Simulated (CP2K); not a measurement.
# SnH4Se (SMILES [SeH][SnH3]): GFN2-xTB

Aim: the vertical electron affinity of SnH4Se at GFN2-xTB, from 2 runs. 

The calculation is run with CP2K 2026.2.

2 further runs of the same task are left out: 1 that didn't finish, 1 set aside as unsound or not needed.

## (1) The molecule

The species is SnH4Se (6 atoms), meant as a singlet with charge 0. SMILES: `[SeH][SnH3]`. The coordinates come from a PBE0-D4/def2-TZVP relaxation.

Bond lengths: Se1–Sn2 2.533 Å, Se1–H3 1.469 Å, Sn2–H4 1.702 Å, Sn2–H5 1.705 Å, Sn2–H6 1.705 Å. Angles: Se1–Sn2–H4 104.9°, Se1–Sn2–H5 109.7°, Se1–Sn2–H6 109.7°, Sn2–Se1–H3 92.3°, H4–Sn2–H5 111.1°, H4–Sn2–H6 111.1°, H5–Sn2–H6 110.1°.

## (2) Energy and gradient at GFN2-xTB

molecule.inp

```
&global
   project_name molecule
   run_type ENERGY_FORCE
   print_level MEDIUM
&end

&force_eval
   method QUICKSTEP
   &dft
      charge 0
      multiplicity 1
      # Quickstep
      &qs
         method XTB
         eps_default 1.0E-10
         &xtb
            gfn_type TBLITE
            &tblite
               method GFN2
            &end
            check_atomic_charges F
         &end
      &end
      &poisson
         periodic NONE
         poisson_solver ANALYTIC
      &end
      &scf
         scf_guess ATOMIC
         eps_scf 1.0E-07
         max_scf 150
         added_mos 4
         &diagonalization
            algorithm STANDARD
         &end
         &mixing
            method DIRECT_P_MIXING
            alpha 0.4
         &end
         &smear ON
            method FERMI_DIRAC
            electronic_temperature [K] 300
         &end
      &end
      &print
         &moments
            periodic F
            reference COM
            max_moment 1
         &end
         &mo ON
            energies T
            occupation_numbers T
            ndigits 6
            &each
               qs_scf 0
            &end
            add_last NUMERIC
         &end
         &hirshfeld OFF
         &end
      &end
   &end
   # structure
   &subsys
      &cell
         abc [angstrom] 18.9 20.3 18.8
         periodic NONE
      &end
      &coord
         UNIT bohr
         Se     3.0828992     2.0235187     0.2857266
         Sn    -0.5414065    -1.0726085    -0.1525009
         H      1.3543667     4.1823419     0.5228872
         H      0.8613372    -3.9466930    -0.4935965
         H     -2.3022533    -0.3244660    -2.7453941
         H     -2.3751968    -0.9826576     2.4955723
      &end
      &topology
         &center_coordinates
         &end
      &end
   &end
   # extra output
   &print
      &forces ON
      &end
   &end
&end
```

Command:

```bash
$ OMP_NUM_THREADS=1 cp2k.psmp -i molecule.inp -o molecule.out
```

What it wrote:

```text
CP2K| version string:                                       CP2K version 2026.2
[...]
 GLOBAL| Method name                                                        CP2K
[...]
 GLOBAL| Run type                                                   ENERGY_FORCE
[...]
                             - Atoms:                                          6
[...]
                             - Spherical basis functions:                     22
[...]
 Number of electrons:                                                         14
[...]
  *** SCF run converged in    17 steps ***
[...]
  Fermi energy:                                                -0.29874035430213
[...]
 TB_DIPOLE| Moment [Debye]         -2.06897669      -0.43429372      -0.08603873
 TB_DIPOLE| Derivative [a.u.]       0.00000000       0.00000000       0.00000000
[...]
 ENERGY| Total FORCE_EVAL ( QS ) energy [hartree]             -7.312201422099297
 FORCES| Atomic forces [hartree/bohr]
 FORCES|   Atom     x               y               z               |f|
 FORCES|      1 -1.01237953E-02  4.16726096E-03  3.47778656E-04   1.09534581E-02
 FORCES|      2  4.97389126E-03  1.41366264E-03  2.44149661E-04   5.17664422E-03
 FORCES|      3  6.36579564E-03 -6.01729327E-03 -6.33292995E-04   8.78249579E-03
 FORCES|      4 -4.11893722E-03  3.82855620E-03  4.22967218E-04   5.63936057E-03
 FORCES|      5  1.40083661E-03 -2.17070923E-03  3.57233008E-03   4.40861248E-03
 FORCES|      6  1.50220898E-03 -1.22147730E-03 -3.95393262E-03   4.40252448E-03
 FORCES| Sum     2.79724161E-17  4.07660017E-17 -1.56125113E-17
 FORCES| Total atomic force                                       5.18466340E-17
[...]
```

Wall time 0.91 s (1 thread of Intel Xeon 6975P-C (Granite Rapids), shared host); peak memory 0.19 GiB.

## (3) The doublet anion at the same level

molecule.inp

```
&GLOBAL
  PROJECT_NAME molecule
  RUN_TYPE ENERGY_FORCE
  PRINT_LEVEL MEDIUM
&END
&FORCE_EVAL
  METHOD QS
  &DFT
    CHARGE -1
    MULTIPLICITY 2
    UKS T
    # Quickstep
    &QS
      METHOD XTB
      EPS_DEFAULT 1.0E-10
      &XTB
        GFN_TYPE TBLITE
        &TBLITE
          METHOD GFN2
        &END
        CHECK_ATOMIC_CHARGES F
      &END
    &END
    # isolated system
    &POISSON
      PERIODIC NONE
      POISSON_SOLVER ANALYTIC
    &END
    # SCF settings
    &SCF
      SCF_GUESS ATOMIC
      EPS_SCF 1.0E-07
      MAX_SCF 150
      ADDED_MOS 8
      &DIAGONALIZATION
        ALGORITHM STANDARD
      &END
      &MIXING
        METHOD DIRECT_P_MIXING
        ALPHA 0.4
      &END
      &SMEAR ON
        METHOD FERMI_DIRAC
        ELECTRONIC_TEMPERATURE [K] 300
      &END
    &END
    # extra output
    &PRINT
      &MOMENTS
        PERIODIC F
        REFERENCE COM
        MAX_MOMENT 1
      &END
      &MO ON
        ENERGIES T
        OCCUPATION_NUMBERS T
        NDIGITS 6
        &EACH
          QS_SCF 0
        &END
        ADD_LAST NUMERIC
      &END
      &HIRSHFELD OFF
      &END
    &END
  &END
  &SUBSYS
    # box in angstrom
    &CELL
      ABC 18.9 20.3 18.8
      PERIODIC NONE
    &END
    &COORD
      UNIT bohr
      Se     3.0828992     2.0235187     0.2857266
      Sn    -0.5414065    -1.0726085    -0.1525009
      H      1.3543667     4.1823419     0.5228872
      H      0.8613372    -3.9466930    -0.4935965
      H     -2.3022533    -0.3244660    -2.7453941
      H     -2.3751968    -0.9826576     2.4955723
    &END
    &TOPOLOGY
      &CENTER_COORDINATES
      &END
    &END
  &END
  &PRINT
    &FORCES ON
    &END
  &END
&END
```

Command:

```bash
$ OMP_NUM_THREADS=1 cp2k.psmp -i molecule.inp -o molecule.out
```

What it wrote:

```text
CP2K| version string:                                       CP2K version 2026.2
[...]
 GLOBAL| Method name                                                        CP2K
[...]
 GLOBAL| Run type                                                   ENERGY_FORCE
[...]
                             - Atoms:                                          6
[...]
                             - Spherical basis functions:                     22
[...]
 Number of electrons:                                                          8
[...]
  *** SCF run converged in    15 steps ***
[...]
  Fermi energy:                                                -0.09274416514297
[...]
 TB_DIPOLE| Moment [Debye]         -2.01520074      -0.59434843      -0.10486862
 TB_DIPOLE| Derivative [a.u.]       0.00000000       0.00000000       0.00000000
[...]
 ENERGY| Total FORCE_EVAL ( QS ) energy [hartree]             -7.494837848624365
 FORCES| Atomic forces [hartree/bohr]
 FORCES|   Atom     x               y               z               |f|
 FORCES|      1  3.72008969E-02  2.79579076E-02  4.01894034E-03   4.67087059E-02
 FORCES|      2  1.59137744E-02  1.85962352E-02  2.54715577E-03   2.46080512E-02
 FORCES|      3 -2.72182002E-03 -8.41074755E-03 -1.07577665E-03   8.90540701E-03
 FORCES|      4  7.14172001E-03 -3.05323890E-02 -3.72001781E-03   3.15764069E-02
 FORCES|      5 -2.83390355E-02  1.50355918E-04 -3.23295623E-02   4.29921404E-02
 FORCES|      6 -2.91955358E-02 -7.76136221E-03  3.05592606E-02   4.29707629E-02
 FORCES| Sum    -1.38777878E-17 -2.86229374E-17  2.08166817E-17
 FORCES| Total atomic force                                       3.80157832E-17
[...]
```

Run time: 0.97 s. Hardware: 1 thread of Intel Xeon 6975P-C (Granite Rapids), shared host; peak memory 0.19 GiB.

## (4) Summary of results

Level: GFN2-xTB.

| quantity | value |
| --- | --- |
| singlet SnH4Se: total energy | -7.31220 Eh |
| singlet SnH4Se: dipole moment (from atomic charges alone) | 2.12 D |
| singlet SnH4Se: HOMO energy | -10.48 eV |
| singlet SnH4Se: LUMO energy | -7.22 eV |
| singlet SnH4Se: HOMO–LUMO gap | 3.27 eV |
| singlet SnH4Se: largest force on an atom | 0.563 eV/Å |
| doublet anion: total energy | -7.49484 Eh |
| doublet anion: HOMO energy (highest over α and β) | -2.76 eV |
| doublet anion: LUMO energy (lowest over α and β) | -2.29 eV |
| doublet anion: largest force on an atom | 2.402 eV/Å |
| vertical electron affinity (to the doublet anion) | 4.970 eV |

In words: At fixed nuclei the extra electron is bound by 4.97 eV (480 kJ/mol). The largest force (singlet SnH4Se) is 0.56 eV/Å: the shape isn't a stationary point for this species at this level. A minimal valence basis can't be trusted even for the sign of an electron affinity. No empirical shift is applied, and without it xTB methods put this difference several eV too high. The dipole (singlet SnH4Se) comes from point charges on the atoms alone, without atomic dipoles, so it is partial.
